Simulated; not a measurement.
# TlB8: from a guess to a relaxed structure

The task: take a trial cell of TlB8 to zero force and stress.

Computed with an electronic-structure code (DFT PBE, scalar-relativistic, plane waves, PAW, unless a step's input says otherwise).

## 1. Starting point

The structure is hexagonal, space group P6/mmm (No. 191). The conventional cell has a = 4.600 Å, b = 4.600 Å, c = 5.372 Å, α = 90.00°, β = 90.00°, γ = 120.00°. Tl (site symmetry 6/mmm) has 8 B at 2.30 to 2.69 Å in its first shell of neighbours. B (site symmetry mmm) has 8 B at 1.98 to 2.30 Å and 2 Tl at 2.30 Å in its first shell of neighbours. B (site symmetry 3m) is surrounded by 3 B at 1.98 Å. B (site symmetry 6/mmm) is surrounded by 2 Tl at 2.69 Å.

As a file:

```
CELL_PARAMETERS angstrom
4.60014 0.00000 0.00000
-2.30007 3.98384 0.00000
0.00000 0.00000 5.37161
ATOMIC_POSITIONS crystal
Tl 0.00000 0.00000 0.50000
B 0.50000 0.00000 0.50000
B 0.00000 0.50000 0.50000
B 0.50000 0.50000 0.50000
B 0.33333 0.66667 0.22746
B 0.33333 0.66667 0.77254
B 0.66667 0.33333 0.77254
B 0.66667 0.33333 0.22746
B 0.00000 0.00000 0.00000
```

Recipe of the guess: random cell by space group and Wyckoff sites (P6/mmm, No. 191). The dimensions are guesses.

## 2. The guess as it stands, on a coarse mesh

input.yaml

```yaml
crystal:
  lattice:
    - [4.60014215, 0.0, 0.0]
    - [-2.30007108, 3.98383997, 0.0]
    - [0.0, 0.0, 5.37161455]
  atoms:
    - { symbol: Tl, position: [0.0, 0.0, 0.5] }
    - { symbol: B, position: [0.5, 0.0, 0.5] }
    - { symbol: B, position: [0.0, 0.5, 0.5] }
    - { symbol: B, position: [0.5, 0.5, 0.5] }
    - { symbol: B, position: [0.33333333, 0.66666667, 0.22746318] }
    - { symbol: B, position: [0.33333333, 0.66666667, 0.77253682] }
    - { symbol: B, position: [0.66666667, 0.33333333, 0.77253682] }
    - { symbol: B, position: [0.66666667, 0.33333333, 0.22746318] }
    - { symbol: B, position: [0.0, 0.0, 0.0] }
basis:
  ecutwfc: 420
kpoints:
  mp_grid: { grid: [6, 6, 4] }
hamiltonian:
  xc: pbe
scf:
  occupations: { method: gaussian, width: 0.1 }
  lower_state_search: "off"
output:
  forces: true
  stress: true
  eigenvalues: true
```

On the command line:

```
dft run input.yaml --threads 1 --pin off --max-ram 2560MiB --backend cpu --events-out ev --progress --plain --runs-dir out
```

The log of the run, cut to the lines that bear on the results:

```text
Warning: RAYON_NUM_THREADS=1 ignored (pool sized by the plan → 1); use --threads N
[...]
Pseudopotentials: kind: paw
Pseudopotential: Tl, paw, valence charge 13, recommended cutoff 420 eV (normal), Tl.paw
Pseudopotential: B, paw, valence charge 3, recommended cutoff 420 eV (normal), B.paw
Functional definition: PBE
[...]
Crystal: 9 atoms, lattice volume = 98.441 Å³
Basis set: ecut = 420 eV, 1919 PW (Γ), exchange–correlation on 64×64×72 points (8 copies of the dense FFT grid, shifted against one another)
Bands: 28, of which v1, the nominal top of the filled ones, is band 19 counted from 1 (18 counted from 0)
Symmetry: 24 space group operations
Space group: P6/mmm (ITA 191), of the structure as read, at distance tolerance 4.6e-5 Å
[...]
Fermi energy:    8.766688 eV
[...]
--- Forces (eV/Å), atoms counted from 1 ---
  atom   1  Tl     0.00000000     0.00000000     0.00000000
  atom   2  B      0.00000000    -0.00000000     0.00000000
  atom   3  B     -0.00000000     0.00000000     0.00000000
  atom   4  B     -0.00000000     0.00000000     0.00000000
  atom   5  B      0.00000000    -0.00000000     0.04797308
  atom   6  B     -0.00000000    -0.00000000    -0.04797308
  atom   7  B     -0.00000000     0.00000000    -0.04797308
  atom   8  B     -0.00000000     0.00000000     0.04797308
[...]
--- Stress (GPa, compression-positive) ---
        7.996078       0.000000       0.000000
        0.000000       7.996078       0.000000
        0.000000       0.000000     -39.434917
  P = ⅓ Tr σ = -7.8143 GPa (-78.143 kbar)
--- Band table (eV; the first three rows and the last of 21) ---
[... band rows left out ...]
[...]
```

Wall time 6.6 s (1 thread of Arm Neoverse N1, shared host); peak memory 0.34 GiB.

The probe gives pressure -7.8 GPa, largest force 0.05 eV/Å, gap on this mesh none (metal). A cheap, loose relaxation comes first.

(Part 1 of 4 ends here.)
